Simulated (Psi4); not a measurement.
# GeNH4O (SMILES [NH][GeH2][OH]): UB3LYP/6-31G(d) (spherical functions)

Aim: the vertical ionisation energy of GeNH4O at UB3LYP/6-31G* (spherical functions), from 2 runs. 

The results are computed with Psi4 1.11.

1 further run of the same task is left out (set aside as unsound or not needed).

## 1. The structure to begin with

GeNH4O has 7 atoms, charge 0, and is taken as a doublet. As SMILES, `[NH][GeH2][OH]`. The coordinates come from a PBE0-D4/def2-TZVP relaxation. This is one conformer, not always the lowest.

Bond lengths: N1–Ge2 1.860 Å, Ge2–O3 1.772 Å, N1–H4 1.025 Å, Ge2–H5 1.544 Å, Ge2–H6 1.536 Å, O3–H7 0.961 Å. Angles: N1–Ge2–O3 106.5°, N1–Ge2–H5 107.6°, N1–Ge2–H6 113.8°, O3–Ge2–H5 110.8°, O3–Ge2–H6 105.4°, Ge2–N1–H4 110.2°, Ge2–O3–H7 111.8°, H5–Ge2–H6 112.6°.

## 2. A single-point energy at UB3LYP/6-31G(d) (spherical functions)

input.dat

```
memory 1.6 GB

molecule mol {
  0 2
  N
  Ge 1 r2
  O 2 r3 1 a3
  H 1 r4 2 a4 3 d4
  H 2 r5 3 a5 1 d5
  H 2 r6 5 a6 3 d6
  H 3 r7 2 a7 6 d7

  r2 = 1.860245
  r3 = 1.771538
  a3 = 106.46652
  r4 = 1.025388
  a4 = 110.23022
  d4 = 170.07921
  r5 = 1.543852
  a5 = 110.77262
  d5 = -116.7261
  r6 = 1.53553
  a6 = 112.62969
  d6 = 117.70392
  r7 = 0.96058
  a7 = 111.76197
  d7 = 156.16451
  symmetry c1
}

set basis 6-31G*
set reference uks
set puream true
set e_convergence 1e-09
set d_convergence 1e-08
set scf_type pk
set dft_radial_points 99
set dft_spherical_points 590
set maxiter 100

energy('b3lyp')
print_variables()
```

The run is started by

```bash
$ psi4 -n 1 input.dat output.dat
```

output.dat:

```text
[...]
  Running in c1 symmetry.
[...]
  Nuclear repulsion =  203.948529595714120
[...]
  Multiplicity = 2
[...]
  Nalpha       = 26
  Nbeta        = 25
[...]
    Number of basis functions: 68
[...]
   @UKS iter   1: -2207.61673682999026   -2.15516e+00   4.03069e-02 ADIIS/DIIS
[...]
   @UKS iter  14: -2209.07657028509811   -8.64020e-12   6.52960e-09 DIIS
[...]
   @S^2 Observed:                7.535547113E-01
[...]
    Orbital Energies [Eh]
    ---------------------
    Alpha Occupied:
       1A   -398.750329     2A    -49.826364     3A    -44.350051
       4A    -44.349942     5A    -44.349741     6A    -19.134071
       7A    -14.357561     8A     -6.260093     9A     -4.431048
      10A     -4.430828    11A     -4.429956    12A     -1.240161
      13A     -1.236029    14A     -1.234652    15A     -1.232305
      16A     -1.232180    17A     -0.977316    18A     -0.834756
      19A     -0.565072    20A     -0.465488    21A     -0.422611
      22A     -0.384746    23A     -0.341391    24A     -0.310147
      25A     -0.299476    26A     -0.288941
    Alpha Virtual:
[...]
  @UKS Final Energy: -2209.07657028509811
   => Energetics <=
    Nuclear Repulsion Energy =            203.9485295957141204
    One-Electron Energy =               -3480.4638172680670323
    Two-Electron Energy =                1144.7818189043039183
    DFT Exchange-Correlation Energy =     -77.3431015170497034
    Empirical Dispersion Energy =           0.0000000000000000
    VV10 Nonlocal Energy =                  0.0000000000000000
    Total Energy =                      -2209.0765702850981143
[...]
 Multipole Moments:
 ------------------------------------------------------------------------------------
     Multipole            Electronic (a.u.)      Nuclear  (a.u.)        Total (a.u.)
 ------------------------------------------------------------------------------------
 L = 1.  Multiply by 2.5417464519 to convert [e a0] to [Debye]
 Dipole X            :         -0.1593143            0.3645044            0.2051901
 Dipole Y            :          2.1230271           -1.4070813            0.7159458
 Dipole Z            :          1.9432186           -2.1432934           -0.2000748
 Magnitude           :                                                    0.7711753
[...]
```

It took 13 s on 1 thread of AMD EPYC 9R45 (Zen 5), shared host; peak memory 0.91 GiB.

## 3. The singlet cation, same level

geh4no.inp

```
memory 1600 MB

molecule system {
  1 1
  N     -2.22987683    -1.18977157    -1.33093411
  Ge     0.17347686     0.67633298     0.42953475
  O      2.81210145    -1.33887096     0.85831361
  H     -3.91872506    -0.24056214    -1.36948452
  H      0.88533669     2.97688556    -1.21736157
  H     -0.65819161     1.43279035     3.10463105
  H      3.05152975    -2.44530561    -0.56068174
  units au
  symmetry c1
}

set {
  puream               true
  e_convergence        1e-09
  d_convergence        1e-08
  scf_type             pk
  dft_radial_points    99
  dft_spherical_points 590
}

energy_value, wavefunction = energy("b3lyp/6-31G*", return_wfn=True)
oeprop(wavefunction, "WIBERG_LOWDIN_INDICES", "MULLIKEN_CHARGES", "DIPOLE")
```

The run is started by

```bash
$ psi4 -n 1 geh4no.inp geh4no.out
```

geh4no.out:

```text
[...]
  Running in c1 symmetry.
[...]
  Nuclear repulsion =  203.948557507935078
[...]
  Multiplicity = 1
[...]
  Nalpha       = 25
  Nbeta        = 25
[...]
    Number of basis functions: 68
[...]
   @RKS iter   1: -2207.25982203053263   -1.79825e+00   4.01907e-02 DIIS/ADIIS
[...]
   @RKS iter  16: -2208.67764312819145   -7.54881e-11   9.31042e-09 DIIS
[...]
    Orbital Energies [Eh]
    ---------------------
    Doubly Occupied:
       1A   -399.013760     2A    -50.090140     3A    -44.614220
       4A    -44.613692     5A    -44.613139     6A    -19.376735
       7A    -14.690570     8A     -6.522877     9A     -4.694724
      10A     -4.693012    11A     -4.692239    12A     -1.502048
      13A     -1.499364    14A     -1.497156    15A     -1.495034
      16A     -1.494485    17A     -1.212055    18A     -1.110220
      19A     -0.818509    20A     -0.719820    21A     -0.680143
      22A     -0.625917    23A     -0.576625    24A     -0.574502
      25A     -0.528329
[...]
  @RKS Final Energy: -2208.67764312819145
   => Energetics <=
    Nuclear Repulsion Energy =            203.9485575079350781
    One-Electron Energy =               -3467.0310941616421587
    Two-Electron Energy =                1131.4271274397019624
    DFT Exchange-Correlation Energy =     -77.0222339141863444
    Empirical Dispersion Energy =           0.0000000000000000
    VV10 Nonlocal Energy =                  0.0000000000000000
    Total Energy =                      -2208.6776431281914483
[...]
 Multipole Moments:
 ------------------------------------------------------------------------------------
     Multipole            Electronic (a.u.)      Nuclear  (a.u.)        Total (a.u.)
 ------------------------------------------------------------------------------------
 L = 1.  Multiply by 2.5417464519 to convert [e a0] to [Debye]
 Dipole X            :         -0.7692884           -0.4527557           -1.2220441
 Dipole Y            :          2.6821271           -2.1250228            0.5571042
 Dipole Z            :          0.7441362           -1.4091613           -0.6650251
 Magnitude           :                                                    1.4986712
[...]
  Mulliken Charges: (a.u.)
   Center  Symbol    Alpha    Beta     Spin     Total
       1     N     3.59561  3.59561  0.00000 -0.19122
       2    GE    15.77974 15.77974  0.00000  0.44053
       3     O     4.28100  4.28100  0.00000 -0.56200
       4     H     0.29020  0.29020  0.00000  0.41959
       5     H     0.38991  0.38991  0.00000  0.22018
       6     H     0.39976  0.39976  0.00000  0.20049
       7     H     0.26379  0.26379  0.00000  0.47242
   Total alpha = 25.00000, Total beta = 25.00000, Total charge =  1.00000
  Wiberg Bond Indices using Orthogonal Lowdin Orbitals:
[...]
```

Wall time 9.3 s (1 thread of AMD EPYC 9R45 (Zen 5), shared host); peak memory 0.91 GiB.

## 4. Summary of results

Level: UB3LYP/6-31G* (spherical functions).

| quantity | value |
| --- | --- |
| doublet GeNH4O: total energy | -2209.07657 Eh |
| doublet GeNH4O: dipole moment | 1.96 D |
| doublet GeNH4O: HOMO energy (highest over α and β) | -7.50 eV |
| doublet GeNH4O: LUMO energy (lowest over α and β) | -3.32 eV |
| doublet GeNH4O: ⟨S²⟩ | 0.754 |
| singlet cation: total energy | -2208.67764 Eh |
| singlet cation: HOMO energy | -14.38 eV |
| singlet cation: LUMO energy | -13.02 eV |
| singlet cation: HOMO–LUMO gap | 1.36 eV |
| vertical ionisation energy (to the singlet cation) | 10.855 eV |

What this shows: The vertical ionisation energy comes to 10.86 eV (1047 kJ/mol). Only the singlet of the ionised species was computed; a triplet could lie lower.
